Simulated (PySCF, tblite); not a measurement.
# Si₃₈N₄H₃₈: electronic excitations, NMR shifts

Wanted: electronic excitations, NMR shifts for Si₃₈N₄H₃₈.

Programs: tblite 0.8.0 and PySCF 2.14.0, with routines of our own; each step states its level. All values are computed. Atoms count from 0.

### Step 1. The starting structure

80 atoms, charge 0, multiplicity 1; geometry from: force field, distance geometry or constructed start.

### Step 2. Relaxing the molecule with GFN2-xTB

What the job is given:

```
{"job": {"kind": "relax", "xc": "GFN2-xTB", "basis": "xTB"}, "charge": 0, "multiplicity": 1}
Si    -3.208400     0.810600    -3.103300
Si    -0.628700    -1.915400    -3.240200
Si    -0.640900     0.685300    -5.865100
Si    -0.626600     0.619400     4.555900
Si    -1.932300    -0.648300     3.245800
Si    -3.203300     0.491000     1.790600
Si    -0.639900    -1.951300     1.949700
Si    -3.196600    -1.790500    -0.490000
Si    -0.645600     0.647400    -0.649900
Si    -1.957300    -0.637300    -1.947100
Si    -1.933400    -3.243600     0.645000
Si    -0.628400    -4.564100    -0.615000
Si    -0.686700     3.236300    -3.230600
Si    -1.955300     1.952900    -4.564100
Si    -0.627700     3.238400     1.918200
Si    -3.215200     3.102300    -0.806100
Si    -0.645700     5.868000    -0.686700
Si    -1.958600     4.558000    -1.954500
Si    -1.955100     1.950400     0.639000
Si     1.934100     0.648000    -3.239700
Si     0.623600    -0.611200    -4.560600
Si     1.956600    -1.952000     4.561200
Si     3.216700    -0.807800     3.108300
Si     0.679100    -3.239900     3.234100
Si     0.646600    -0.685000     5.867000
Si     1.948400     0.635600     1.951200
Si     1.955200    -1.946300    -0.637200
Si     3.199400    -0.490900    -1.792000
Si     3.213900    -3.101300     0.810400
Si     0.626600    -3.232900    -1.914600
Si     0.651900    -0.648900     0.648400
Si     1.955600    -4.560100     1.953700
Si     0.645100    -5.866000     0.685700
Si     0.627600     1.916700     3.237000
Si     1.932500     3.244200    -0.650400
Si     3.200500     1.795400     0.488600
Si     0.639200     1.953100    -1.957100
Si     0.626800     4.564600     0.612400
N     -4.049000     1.957400    -1.961400
H     -4.603300     2.572800    -2.568200
N     -4.042900    -0.658600     0.660100
H     -4.580000    -1.272400     1.270500
N      4.047700     0.657300    -0.659900
H      4.588500     1.266300    -1.268600
N      4.046400    -1.959600     1.963700
H      4.596600    -2.567800     2.566000
H     -4.123900     0.035500    -3.870800
H     -1.450500    -2.742800    -4.051900
H     -1.428000    -0.098400    -6.761000
H      0.162800     1.501800    -6.712800
H     -1.450700     1.432300     5.388900
H     -2.747900    -1.466400     4.070900
H     -4.111200     1.263300     2.569500
H     -4.114200    -2.571000    -1.266700
H     -2.753800    -4.072100     1.469200
H     -1.450300    -5.382800    -1.439000
H      0.151500     4.052400    -4.060000
H     -2.776300     2.785100    -5.388400
H     -1.450100     4.053500     2.749400
H     -4.127200     3.872200    -0.036400
H     -1.433400     6.762100     0.100300
H      0.164800     6.714500    -1.503000
H     -2.777300     5.388400    -2.776700
H      2.754300     1.471200    -4.070100
H      1.455500    -1.436300    -5.383800
H      2.774100    -2.775700     5.389000
H      4.128700    -0.032300     3.869000
H     -0.142400    -4.059800     4.064000
H     -0.164900    -1.506400     6.709800
H      1.426900     0.095400     6.767100
H      4.109800    -1.267700    -2.566100
H      4.124500    -3.873900     0.038000
H      1.452100    -4.055500    -2.741200
H      2.779400    -5.382800     2.779000
H     -0.156200    -6.714500     1.497400
H      1.436900    -6.762800    -0.099400
H      1.448100     2.744800     4.054900
H      2.755100     4.073200    -1.462300
H      4.110400     2.565700     1.260200
H      1.447800     5.380800     1.442100
```

Run with:

```console
$ OMP_NUM_THREADS=8 python large_run.py task.json out
```

One launch serves the whole session: the jobs run in the order shown.

Standard output:

```text
step      E/eV     max force
  0   -2614.80021    2.012
  1   -2615.76299    1.149
  2   -2617.15944    1.814
  3   -2617.77352    1.733
  4   -2619.72783    0.723
  5   -2620.01337    0.627
  6   -2620.29045    0.462
  7   -2620.52680    0.491
  8   -2620.73155    0.543
  9   -2620.87735    0.564
 10   -2621.00580    0.493
 11   -2621.16112    0.408
 12   -2621.33245    0.500
 13   -2621.46090    0.449
 14   -2621.52974    0.300
 15   -2621.57270    0.230
 16   -2621.60617    0.195
 17   -2621.63234    0.191
 18   -2621.66002    0.237
 19   -2621.69312    0.273
 20   -2621.72679    0.209
 21   -2621.74919    0.169
 22   -2621.76044    0.103
 23   -2621.76784    0.096
 24   -2621.77578    0.122
 25   -2621.78581    0.146
 26   -2621.79707    0.146
 27   -2621.80775    0.151
 28   -2621.81743    0.138
 29   -2621.82653    0.123
 30   -2621.83436    0.126
 31   -2621.84008    0.106
 32   -2621.84417    0.100
 33   -2621.84741    0.082
 34   -2621.85090    0.089
 35   -2621.85357    0.073
 36   -2621.85634    0.066
 37   -2621.85898    0.068
 38   -2621.86207    0.070
 39   -2621.86534    0.081
 40   -2621.86837    0.073
 41   -2621.87075    0.068
 42   -2621.87275    0.066
 43   -2621.87490    0.067
 44   -2621.87739    0.072
 45   -2621.88003    0.074
 46   -2621.88260    0.075
 47   -2621.88500    0.082
 48   -2621.88683    0.070
 49   -2621.88734    0.135
 50   -2621.88881    0.041
 51   -2621.88951    0.047
 52   -2621.89060    0.063
 53   -2621.89158    0.054
 54   -2621.89301    0.058
 55   -2621.89453    0.077
 56   -2621.89629    0.087
 57   -2621.89811    0.082
 58   -2621.89991    0.061
 59   -2621.90146    0.048
 60   -2621.90259    0.054
 61   -2621.90293    0.132
 62   -2621.90426    0.052
 63   -2621.90527    0.064
 64   -2621.90645    0.088
 65   -2621.90754    0.070
 66   -2621.90857    0.057
 67   -2621.90956    0.049
 68   -2621.91041    0.034
 69   -2621.91105    0.033
 70   -2621.91153    0.042
 71   -2621.91191    0.045
 72   -2621.91226    0.039
 73   -2621.91263    0.036
 74   -2621.91301    0.029
 75   -2621.91337    0.028
 76   -2621.91363    0.029
 77   -2621.91381    0.056
 78   -2621.91393    0.017
```

The steps of the relaxation:

```
step  energy from step 0 (eV)  largest force (eV/Å)
   0                   0.0000                2.0121
   1                  -0.9628                1.1489
   2                  -2.3592                1.8139
   3                  -2.9733                1.7329
   4                  -4.9276                0.7232
   5                  -5.2132                0.6270
   6                  -5.4902                0.4622
   7                  -5.7266                0.4912
   8                  -5.9313                0.5434
  14                  -6.7295                0.2998
  20                  -6.9266                0.2083
  26                  -6.9969                0.1461
  32                  -7.0440                0.0997
  38                  -7.0619                0.0704
  44                  -7.0772                0.0723
  50                  -7.0886                0.0406
  56                  -7.0961                0.0871
  62                  -7.1040                0.0517
  68                  -7.1102                0.0342
  74                  -7.1128                0.0292
  75                  -7.1132                0.0272
  76                  -7.1134                0.0291
  77                  -7.1136                0.0556
  78                  -7.1137                0.0176
```

Distances of close pairs at the start and the end, largest changes first:

```
     bond  before (Å)  after (Å)  change (Å)
 Si6–Si30       2.249      2.454      +0.205
 Si8–Si36       2.250      2.454      +0.203
 Si8–Si30       2.247      2.417      +0.170
Si25–Si30       2.242      2.394      +0.152
Si26–Si30       2.244      2.394      +0.150
  Si8–Si9       2.248      2.395      +0.147
Si12–Si36       2.242      2.385      +0.143
 Si8–Si18       2.253      2.395      +0.142
```

The end geometry stands in the next job.

### Step 3. Electronic excitations: TDDFT PBE/6-31G*

What the job is given:

```
{"job": {"kind": "uv", "basis": "6-31G*", "grid": 1, "kgrid": 0, "vcut": null, "nstates": 6, "ntriplets": 2, "tda": false, "delta": ["ip_vertical"], "pop": true, "xc": "PBE"}, "charge": 0, "multiplicity": 1}
Si    -3.301973     0.975846    -3.277250
Si    -0.637894    -1.967406    -3.351725
Si    -0.743776     0.688948    -6.159274
Si    -0.622151     0.614796     4.792254
Si    -2.027976    -0.693223     3.436358
Si    -3.297700     0.461268     1.841663
Si    -0.694872    -2.209795     2.209611
Si    -3.297436    -1.841734    -0.461730
Si    -0.606643     0.739027    -0.738644
Si    -2.082278    -0.616918    -2.049295
Si    -2.027545    -3.436411     0.692537
Si    -0.620980    -4.791337    -0.615375
Si    -0.711332     3.572066    -3.571637
Si    -2.034915     2.136540    -4.865196
Si    -0.638926     3.351911     1.968257
Si    -3.302080     3.277373    -0.975356
Si    -0.744785     6.159862    -0.687776
Si    -2.035061     4.866136    -2.135475
Si    -2.082590     2.049388     0.617423
Si     2.028073     0.693418    -3.435930
Si     0.622770    -0.614673    -4.791358
Si     2.035096    -2.136632     4.866028
Si     3.302283    -0.975619     3.278355
Si     0.711728    -3.572074     3.572254
Si     0.743471    -0.688945     6.160084
Si     2.082793     0.617309     2.050239
Si     2.083153    -2.048752    -0.616425
Si     3.298420    -0.461268    -1.840762
Si     3.303161    -3.277328     0.976517
Si     0.639435    -3.351829    -1.967461
Si     0.607483    -0.738721     0.739462
Si     2.035998    -4.865791     2.136373
Si     0.745846    -6.159531     0.687991
Si     0.638241     1.967577     3.352594
Si     2.027994     3.436838    -0.691647
Si     3.297737     1.841865     0.462860
Si     0.695356     2.210011    -2.209108
Si     0.621806     4.791647     0.615964
N     -3.954115     2.129961    -2.129748
H     -4.918521     1.928613    -1.928727
N     -3.946852    -0.665375     0.665034
H     -4.951393    -0.676178     0.675446
N      3.947407     0.665777    -0.664165
H      4.951965     0.677682    -0.675324
N      3.954789    -2.129460     2.130756
H      4.918610    -1.926353     1.928708
H     -4.544698     0.434397    -3.877356
H     -1.486084    -2.834947    -4.204253
H     -1.570223    -0.153243    -7.042959
H      0.047849     1.473282    -7.121887
H     -1.459333     1.494605     5.641097
H     -2.900183    -1.480211     4.342150
H     -4.548427     1.027049     2.407558
H     -4.547977    -2.407906    -1.027763
H     -2.899560    -4.342779     1.479041
H     -1.457310    -5.640693    -1.495464
H      0.177824     4.412439    -4.411312
H     -2.887197     2.940272    -5.773279
H     -1.487823     4.204253     2.835586
H     -4.545109     3.877262    -0.434020
H     -1.571526     7.043234     0.154320
H      0.046779     7.122725    -1.471617
H     -2.887680     5.773837    -2.939759
H      2.900895     1.480154    -4.341759
H      1.459545    -1.494540    -5.640496
H      2.887377    -2.940674     5.774345
H      4.544914    -0.434162     3.879116
H     -0.177616    -4.412611     4.411453
H     -0.048059    -1.473461     7.122362
H      1.570035     0.152674     7.044247
H      4.549484    -1.026540    -2.406914
H      4.546396    -3.876753     0.435079
H      1.488621    -4.203826    -2.835000
H      2.888541    -5.773661     2.940429
H     -0.045411    -7.122880     1.471896
H      1.572914    -7.042391    -0.154410
H      1.486668     2.835149     4.205495
H      2.900166     4.342940    -1.478586
H      4.548354     2.408233     1.028628
H      1.458233     5.641071     1.496038
```

Level: TDDFT PBE/6-31G*, vertical, gas phase, core orbitals frozen in the response.

Standard output:

```text
start: PBE on a coarse grid of 82863 points
cycle   1  E = -11237.4349208255  dE =  4.498e+00  |g| = 1.085e+00  |ddm| = 9.965e+00
cycle   2  E = -11235.5740611934  dE =  1.861e+00  |g| = 2.825e+00  |ddm| = 9.846e+00
cycle   3  E = -11237.6357627919  dE = -2.062e+00  |g| = 4.086e-01  |ddm| = 9.208e+00
cycle   4  E = -11237.6832365886  dE = -4.747e-02  |g| = 2.426e-01  |ddm| = 1.861e+00
cycle   5  E = -11237.7078504334  dE = -2.461e-02  |g| = 6.637e-02  |ddm| = 7.231e-01
cycle   6  E = -11237.7093208421  dE = -1.470e-03  |g| = 2.582e-02  |ddm| = 2.003e-01
cycle   7  E = -11237.7095603963  dE = -2.396e-04  |g| = 9.525e-03  |ddm| = 8.370e-02
final grid: 320554 points
cycle   8  E = -11236.8278167859  dE = -1.810e-04  |g| = 3.059e-02  |ddm| = 2.929e-01
cycle   9  E = -11236.8258708995  dE =  1.946e-03  |g| = 7.916e-02  |ddm| = 2.771e-01
cycle  10  E = -11236.8281286476  dE = -2.258e-03  |g| = 9.050e-03  |ddm| = 2.042e-01
cycle  11  E = -11236.8281595380  dE = -3.089e-05  |g| = 2.757e-03  |ddm| = 2.508e-02
cycle  12  E = -11236.8281630062  dE = -3.468e-06  |g| = 1.046e-03  |ddm| = 9.161e-03
cycle  13  E = -11236.8281627343  dE =  2.720e-07  |g| = 2.954e-04  |ddm| = 2.853e-03
cycle  14  E = -11236.8281650315  dE = -2.297e-06  |g| = 1.160e-04  |ddm| = 9.394e-04
cycle  15  E = -11236.8281664566  dE = -1.425e-06  |g| = 3.913e-05  |ddm| = 3.402e-04
converged SCF energy = -11236.8281664566
Vertical ionisation energy (delta-SCF) = 6.1452 eV   <S^2> = 0.751

Static polarisability (au): isotropic 1067.993, principal 866.872 1057.408 1279.699

Singlet excitations
state   eV       nm        f      main configurations
  1   2.3520    527.1   0.00089   H->L 1.00
  2   2.5338    489.3   0.00000   H-1->L 0.99
  3   2.6250    472.3   0.00041   H->L+1 0.99
  4   2.6880    461.3   0.00000   H->L+2 0.98
  5   2.6986    459.4   0.00043   H-2->L 0.99
  6   2.8126    440.8   0.00000   H-1->L+1 0.98

Triplet excitations (Tamm-Dancoff, eV): 2.2914 2.4831
```

It took 97 s on 8 threads of Arm Neoverse V2, shared host; peak memory 5.8 GiB.

Frontier orbitals and where they lie:

```
orbital     eV                          atoms
 HOMO−4  -5.58  Si8 11 %, Si30 11 %, Si9 10 %
 HOMO−3  -5.51    N38 16 %, N44 16 %, N42 6 %
 HOMO−2  -5.23   N42 10 %, N40 10 %, Si26 6 %
 HOMO−1  -5.08    N40 11 %, N42 11 %, N38 6 %
   HOMO  -4.89    N44 11 %, N38 11 %, N42 5 %
   LUMO  -2.56   Si30 10 %, Si8 10 %, Si6 8 %
 LUMO+1  -2.29    Si8 5 %, Si30 5 %, Si22 5 %
 LUMO+2  -2.23     Si6 6 %, Si36 6 %, Si7 5 %
 LUMO+3  -2.05             Si35 4 %, Si27 4 %
```

Further results of this job:

```
           property  computed
  dipole moment (D)      0.00
polarisability (Å³)    158.26
 HOMO–LUMO gap (eV)      2.33
      −ε(HOMO) (eV)      4.89
```

(Part 1 of 2 ends here.)
